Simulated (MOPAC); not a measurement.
**C7H8NO2Re (ReCp(CO)2(NH3)): a chain of runs**

Aim: energy and gradient (PM7), then energy and gradient, then energy and forces, then energy and forces, then energy and gradient of C7H8NO2Re (ReCp(CO)2(NH3)). The setting varied is the SCF convergence threshold. 

The results are computed with MOPAC 23.2.5.

3 further runs of the same task are left out: 3 set aside as unsound or not needed.

### Step 1. The structure to begin with

The species is C7H8NO2Re (19 atoms), meant as a singlet with charge 0. SMILES: `[NH3]->[Re+]1234(<-[C-]#[O+])(<-[C-]#[O+])<-[cH]5[cH]->1[cH]->2[cH-]->3[cH]->45`. Geometry: a GFN2-xTB relaxation, a rough one for these elements and not checked as a minimum. This is one conformer, not always the lowest.

Some bond lengths: Re1–C2 2.324 Å, Re1–C3 2.391 Å, C2–C3 1.430 Å, Re1–C4 2.389 Å, C3–C4 1.399 Å, Re1–C5 2.356 Å, C4–C5 1.424 Å, Re1–C6 2.354 Å, C2–C6 1.433 Å, C5–C6 1.403 Å, Re1–C12 1.920 Å, C12–O13 1.155 Å, Re1–C14 1.919 Å, C14–O15 1.156 Å, Re1–N16 2.324 Å, C2–H7 1.080 Å. Some angles: Re1–C2–C3 74.9°, Re1–C2–C6 73.3°, C3–C2–C6 107.2°, C2–Re1–C3 35.3°, C2–Re1–C4 58.1°, C2–Re1–C5 58.7°, C2–Re1–C6 35.7°, C2–Re1–C12 108.1°, C2–Re1–C14 116.3°, C2–Re1–N16 142.6°.

### Step 2. Energy and forces at PM7 (run 4)

Contents of input.mop:

```
PM7 SCFCRT=0.001 PL DISP GRADIENTS 1SCF AUX(PRECISION=6) THREADS=1
PM7 gradient
[NH3]->[Re+]1234(<-[C-]#[O+])(<-[C-]#[O+])<-[cH]5[cH]->1[cH]->2[cH-]->3[cH]->45
Re     0.194930 1     0.348610 1    -0.537200 1
C      0.883660 1     1.074340 1     1.560100 1
C      1.211670 1    -0.316730 1     1.521870 1
C      0.021190 1    -1.040650 1     1.398170 1
C     -1.067350 1    -0.122130 1     1.395500 1
C     -0.545940 1     1.172320 1     1.540020 1
H      1.562700 1     1.869810 1     1.830830 1
H      2.200900 1    -0.730650 1     1.641060 1
H     -0.066760 1    -2.118980 1     1.433770 1
H     -2.113760 1    -0.387950 1     1.456980 1
H     -1.114670 1     2.078070 1     1.686550 1
C      1.731100 1     0.307970 1    -1.687950 1
O      2.697620 1     0.256310 1    -2.318810 1
C     -0.612030 1     1.669180 1    -1.672530 1
O     -1.141680 1     2.485470 1    -2.296210 1
N     -0.837040 1    -1.424410 1    -1.628950 1
H     -1.755560 1    -1.555750 1    -1.206610 1
H     -0.287230 1    -2.270920 1    -1.484840 1
H     -0.961760 1    -1.293920 1    -2.631740 1
```

Command:

```console
$ mopac input.mop
```

input.out:

```text
MOPAC v23.2.5
PM7 CALCULATION RESULTS
[...]
           Empirical Formula: C7 H8 N O2 Re  =    19 atoms
      MOLECULAR POINT GROUP   :   C1
[...]
     SCF FIELD WAS ACHIEVED
[...]
                              SUM =         70.82707 KCAL/MOL = FINAL HEAT OF FORMATION
          TOTAL ENERGY            =      -1964.12487 EV
          ELECTRONIC ENERGY       =      -9578.11886 EV
          CORE-CORE REPULSION     =       7613.99399 EV
          COSMO AREA              =        191.15 SQUARE ANGSTROMS
          COSMO VOLUME            =        201.84 CUBIC ANGSTROMS
          GRADIENT NORM           =        155.24522          =       35.61570 PER ATOM
          IONIZATION POTENTIAL    =          7.350662 EV
          HOMO LUMO ENERGIES (EV) =         -7.351 -1.717
          NO. OF FILLED LEVELS    =         30
          MOLECULAR WEIGHT        =        324.3527         POINT GROUP:  C1
[...]
              NET ATOMIC CHARGES AND DIPOLE CONTRIBUTIONS
  ATOM NO.   TYPE          CHARGE      No. of ELECS.   s-Pop       p-Pop       d-Pop
    1         Re          -0.391057        7.3911     1.86136     0.07086     5.45884
    2          C          -0.029808        4.0298     1.09588     2.93392
    3          C          -0.223134        4.2231     1.07574     3.14740
    4          C          -0.097278        4.0973     1.08165     3.01563
    5          C          -0.184104        4.1841     1.07351     3.11059
    6          C          -0.155447        4.1554     1.08198     3.07346
    7          H           0.148660        0.8513     0.85134
    8          H           0.149010        0.8510     0.85099
    9          H           0.132145        0.8679     0.86785
   10          H           0.137984        0.8620     0.86202
   11          H           0.147322        0.8527     0.85268
   12          C           0.542066        3.4579     1.49519     1.96275
[...]
 DIPOLE           X         Y         Z       TOTAL
 POINT-CHG.    -2.319    -3.894     1.181     4.684
 HYBRID         0.165     0.270    -1.585     1.617
 SUM           -2.154    -3.624    -0.404     4.235
[...]
 * JOB ENDED NORMALLY *
[...]
```

It took 0.06 s on 1 thread of Arm Neoverse N1, shared host.

### Step 3. Energy and gradient at PM7 (run 5)

Contents of input.mop:

```
DISP GRADIENTS PL SCFCRT=0.0001 1SCF PM7 AUX(PRECISION=9) THREADS=1
gradient of C7H8NO2Re

Re 0.194930 1 0.348610 1 -0.537200 1
C 0.883660 1 1.074340 1 1.560100 1
C 1.211670 1 -0.316730 1 1.521870 1
C 0.021190 1 -1.040650 1 1.398170 1
C -1.067350 1 -0.122130 1 1.395500 1
C -0.545940 1 1.172320 1 1.540020 1
H 1.562700 1 1.869810 1 1.830830 1
H 2.200900 1 -0.730650 1 1.641060 1
H -0.066760 1 -2.118980 1 1.433770 1
H -2.113760 1 -0.387950 1 1.456980 1
H -1.114670 1 2.078070 1 1.686550 1
C 1.731100 1 0.307970 1 -1.687950 1
O 2.697620 1 0.256310 1 -2.318810 1
C -0.612030 1 1.669180 1 -1.672530 1
O -1.141680 1 2.485470 1 -2.296210 1
N -0.837040 1 -1.424410 1 -1.628950 1
H -1.755560 1 -1.555750 1 -1.206610 1
H -0.287230 1 -2.270920 1 -1.484840 1
H -0.961760 1 -1.293920 1 -2.631740 1
```

Command:

```console
$ mopac input.mop
```

input.out:

```text
MOPAC v23.2.5
PM7 CALCULATION RESULTS
[...]
           Empirical Formula: C7 H8 N O2 Re  =    19 atoms
      MOLECULAR POINT GROUP   :   C1
[...]
     SCF FIELD WAS ACHIEVED
[...]
                              SUM =         70.82627 KCAL/MOL = FINAL HEAT OF FORMATION
          TOTAL ENERGY            =      -1964.12490 EV
          ELECTRONIC ENERGY       =      -9578.11889 EV
          CORE-CORE REPULSION     =       7613.99399 EV
          COSMO AREA              =        191.15 SQUARE ANGSTROMS
          COSMO VOLUME            =        201.84 CUBIC ANGSTROMS
          GRADIENT NORM           =        155.22681          =       35.61147 PER ATOM
          IONIZATION POTENTIAL    =          7.352207 EV
          HOMO LUMO ENERGIES (EV) =         -7.352 -1.717
          NO. OF FILLED LEVELS    =         30
          MOLECULAR WEIGHT        =        324.3527         POINT GROUP:  C1
[...]
              NET ATOMIC CHARGES AND DIPOLE CONTRIBUTIONS
  ATOM NO.   TYPE          CHARGE      No. of ELECS.   s-Pop       p-Pop       d-Pop
    1         Re          -0.385920        7.3859     1.85736     0.07084     5.45772
    2          C          -0.030866        4.0309     1.09580     2.93507
    3          C          -0.223611        4.2236     1.07573     3.14788
    4          C          -0.097386        4.0974     1.08164     3.01575
    5          C          -0.184604        4.1846     1.07349     3.11111
    6          C          -0.155842        4.1558     1.08197     3.07387
    7          H           0.148736        0.8513     0.85126
    8          H           0.149059        0.8509     0.85094
    9          H           0.132186        0.8678     0.86781
   10          H           0.138048        0.8620     0.86195
   11          H           0.147377        0.8526     0.85262
   12          C           0.540497        3.4595     1.49490     1.96461
[...]
 DIPOLE           X         Y         Z       TOTAL
 POINT-CHG.    -2.320    -3.896     1.173     4.684
 HYBRID         0.165     0.269    -1.583     1.614
 SUM           -2.155    -3.627    -0.410     4.239
[...]
 * JOB ENDED NORMALLY *
[...]
```

It took 0.06 s on 1 thread of Arm Neoverse N1, shared host.

### Step 4. Energy and gradient at PM7 (run 6)

Contents of job.mop:

```
PM7 SINGLET PL SCFCRT=1D-6 DISP 1SCF GRADIENTS THREADS=1 AUX(PRECISION=6)
ReCp(CO)2(NH3), PM7
[NH3]->[Re+]1234(<-[C-]#[O+])(<-[C-]#[O+])<-[cH]5[cH]->1[cH]->2[cH-]->3[cH]->45
Re 0.194930 1 0.348610 1 -0.537200 1
C 0.883660 1 1.074340 1 1.560100 1
C 1.211670 1 -0.316730 1 1.521870 1
C 0.021190 1 -1.040650 1 1.398170 1
C -1.067350 1 -0.122130 1 1.395500 1
C -0.545940 1 1.172320 1 1.540020 1
H 1.562700 1 1.869810 1 1.830830 1
H 2.200900 1 -0.730650 1 1.641060 1
H -0.066760 1 -2.118980 1 1.433770 1
H -2.113760 1 -0.387950 1 1.456980 1
H -1.114670 1 2.078070 1 1.686550 1
C 1.731100 1 0.307970 1 -1.687950 1
O 2.697620 1 0.256310 1 -2.318810 1
C -0.612030 1 1.669180 1 -1.672530 1
O -1.141680 1 2.485470 1 -2.296210 1
N -0.837040 1 -1.424410 1 -1.628950 1
H -1.755560 1 -1.555750 1 -1.206610 1
H -0.287230 1 -2.270920 1 -1.484840 1
H -0.961760 1 -1.293920 1 -2.631740 1
```

Command:

```console
$ mopac job.mop
```

job.out:

```text
MOPAC v23.2.5
PM7 CALCULATION RESULTS
[...]
           Empirical Formula: C7 H8 N O2 Re  =    19 atoms
      MOLECULAR POINT GROUP   :   C1
[...]
     SCF FIELD WAS ACHIEVED
[...]
                              SUM =         70.82629 KCAL/MOL = FINAL HEAT OF FORMATION
          TOTAL ENERGY            =      -1964.12490 EV
          ELECTRONIC ENERGY       =      -9578.11889 EV
          CORE-CORE REPULSION     =       7613.99399 EV
          COSMO AREA              =        191.15 SQUARE ANGSTROMS
          COSMO VOLUME            =        201.84 CUBIC ANGSTROMS
          GRADIENT NORM           =        155.23023          =       35.61226 PER ATOM
          IONIZATION POTENTIAL    =          7.352243 EV
          HOMO LUMO ENERGIES (EV) =         -7.352 -1.717
          NO. OF FILLED LEVELS    =         30
          MOLECULAR WEIGHT        =        324.3527         POINT GROUP:  C1
[...]
              NET ATOMIC CHARGES AND DIPOLE CONTRIBUTIONS
  ATOM NO.   TYPE          CHARGE      No. of ELECS.   s-Pop       p-Pop       d-Pop
    1         Re          -0.385810        7.3858     1.85728     0.07084     5.45769
    2          C          -0.030887        4.0309     1.09579     2.93509
    3          C          -0.223619        4.2236     1.07573     3.14789
    4          C          -0.097388        4.0974     1.08163     3.01575
    5          C          -0.184616        4.1846     1.07349     3.11113
    6          C          -0.155847        4.1558     1.08197     3.07387
    7          H           0.148735        0.8513     0.85127
    8          H           0.149059        0.8509     0.85094
    9          H           0.132188        0.8678     0.86781
   10          H           0.138050        0.8620     0.86195
   11          H           0.147376        0.8526     0.85262
   12          C           0.540459        3.4595     1.49489     1.96465
[...]
 DIPOLE           X         Y         Z       TOTAL
 POINT-CHG.    -2.320    -3.896     1.173     4.684
 HYBRID         0.165     0.269    -1.583     1.614
 SUM           -2.155    -3.627    -0.410     4.239
[...]
 * JOB ENDED NORMALLY *
[...]
```

Wall time 0.06 s (1 thread of Arm Neoverse N1, shared host).

Run 7 isn't shown in full; the table further down has it.

### Step 5. Energy and forces at PM7 (run 8)

Contents of c7h8no2re.mop:

```
PM7 1SCF SCFCRT=1D-10 GRADIENTS DISP PL THREADS=1 AUX(PRECISION=6)
C7H8NO2Re

Re     0.194930 +1     0.348610 +1    -0.537200 +1
C      0.883660 +1     1.074340 +1     1.560100 +1
C      1.211670 +1    -0.316730 +1     1.521870 +1
C      0.021190 +1    -1.040650 +1     1.398170 +1
C     -1.067350 +1    -0.122130 +1     1.395500 +1
C     -0.545940 +1     1.172320 +1     1.540020 +1
H      1.562700 +1     1.869810 +1     1.830830 +1
H      2.200900 +1    -0.730650 +1     1.641060 +1
H     -0.066760 +1    -2.118980 +1     1.433770 +1
H     -2.113760 +1    -0.387950 +1     1.456980 +1
H     -1.114670 +1     2.078070 +1     1.686550 +1
C      1.731100 +1     0.307970 +1    -1.687950 +1
O      2.697620 +1     0.256310 +1    -2.318810 +1
C     -0.612030 +1     1.669180 +1    -1.672530 +1
O     -1.141680 +1     2.485470 +1    -2.296210 +1
N     -0.837040 +1    -1.424410 +1    -1.628950 +1
H     -1.755560 +1    -1.555750 +1    -1.206610 +1
H     -0.287230 +1    -2.270920 +1    -1.484840 +1
H     -0.961760 +1    -1.293920 +1    -2.631740 +1
```

Command:

```console
$ mopac c7h8no2re.mop
```

c7h8no2re.out:

```text
MOPAC v23.2.5
PM7 CALCULATION RESULTS
[...]
           Empirical Formula: C7 H8 N O2 Re  =    19 atoms
      MOLECULAR POINT GROUP   :   C1
[...]
     SCF FIELD WAS ACHIEVED
[...]
                              SUM =         70.82629 KCAL/MOL = FINAL HEAT OF FORMATION
          TOTAL ENERGY            =      -1964.12490 EV
          ELECTRONIC ENERGY       =      -9578.11889 EV
          CORE-CORE REPULSION     =       7613.99399 EV
          COSMO AREA              =        191.15 SQUARE ANGSTROMS
          COSMO VOLUME            =        201.84 CUBIC ANGSTROMS
          GRADIENT NORM           =        155.22973          =       35.61214 PER ATOM
          IONIZATION POTENTIAL    =          7.352315 EV
          HOMO LUMO ENERGIES (EV) =         -7.352 -1.717
          NO. OF FILLED LEVELS    =         30
          MOLECULAR WEIGHT        =        324.3527         POINT GROUP:  C1
[...]
              NET ATOMIC CHARGES AND DIPOLE CONTRIBUTIONS
  ATOM NO.   TYPE          CHARGE      No. of ELECS.   s-Pop       p-Pop       d-Pop
    1         Re          -0.385558        7.3856     1.85709     0.07084     5.45763
    2          C          -0.030939        4.0309     1.09579     2.93515
    3          C          -0.223642        4.2236     1.07573     3.14791
    4          C          -0.097391        4.0974     1.08163     3.01576
    5          C          -0.184645        4.1846     1.07349     3.11116
    6          C          -0.155865        4.1559     1.08197     3.07389
    7          H           0.148739        0.8513     0.85126
    8          H           0.149061        0.8509     0.85094
    9          H           0.132189        0.8678     0.86781
   10          H           0.138053        0.8619     0.86195
   11          H           0.147378        0.8526     0.85262
   12          C           0.540380        3.4596     1.49488     1.96474
[...]
 DIPOLE           X         Y         Z       TOTAL
 POINT-CHG.    -2.320    -3.896     1.172     4.684
 HYBRID         0.165     0.269    -1.583     1.614
 SUM           -2.155    -3.627    -0.410     4.239
[...]
 * JOB ENDED NORMALLY *
[...]
```

Wall time 0.1 s (1 thread of Arm Neoverse N1, shared host).

### Step 6. All runs side by side

```
run  SCF convergence threshold  heat of formation (kcal/mol)  dipole moment (D)  HOMO energy (eV)  LUMO energy (eV)  wall time
  4                      0.001                         70.83               4.24             -7.35             -1.72     0.06 s
  5                     0.0001                         70.83               4.24             -7.35             -1.72     0.06 s
  6                      1e-06                         70.83               4.24             -7.35             -1.72     0.06 s
  7                      1e-08                         70.83               4.24             -7.35             -1.72     0.08 s
  8                      1e-10                         70.83               4.24             -7.35             -1.72      0.1 s
```

Convergence of the heat of formation of singlet C7H8NO2Re with the SCF convergence threshold, against the last point:

```
SCF convergence threshold  from the last (mEh)  wall time
           0.001 kcal/mol               +0.001     0.06 s
          0.0001 kcal/mol               -0.000     0.06 s
           1e-06 kcal/mol               +0.000     0.06 s
           1e-08 kcal/mol               +0.000     0.08 s
           1e-10 kcal/mol               +0.000      0.1 s
```

Convergence of the dipole moment of singlet C7H8NO2Re with the SCF convergence threshold, against the last point:

```
SCF convergence threshold  from the last (D)  wall time
           0.001 kcal/mol            -0.0036     0.06 s
          0.0001 kcal/mol            -0.0002     0.06 s
           1e-06 kcal/mol            -0.0002     0.06 s
           1e-08 kcal/mol            -0.0000     0.08 s
           1e-10 kcal/mol            +0.0000      0.1 s
```

### Step 7. Results

| quantity | value |
| --- | --- |
| run 8, PM7: total energy | -72.18026 Eh |
| run 8, PM7: dipole moment | 4.24 D |
| run 8, PM7: HOMO energy | -7.35 eV |
| run 8, PM7: LUMO energy | -1.72 eV |
| run 8, PM7: HOMO–LUMO gap | 5.63 eV |
| run 8, PM7: dispersion energy | -11.66 kJ/mol |
| run 8, PM7: heat of formation at this unrelaxed shape | 70.8 kcal/mol |
| run 8, PM7: largest force on an atom | 4.776 eV/Å |

All runs together took 0.36 s, the longest 0.1 s.
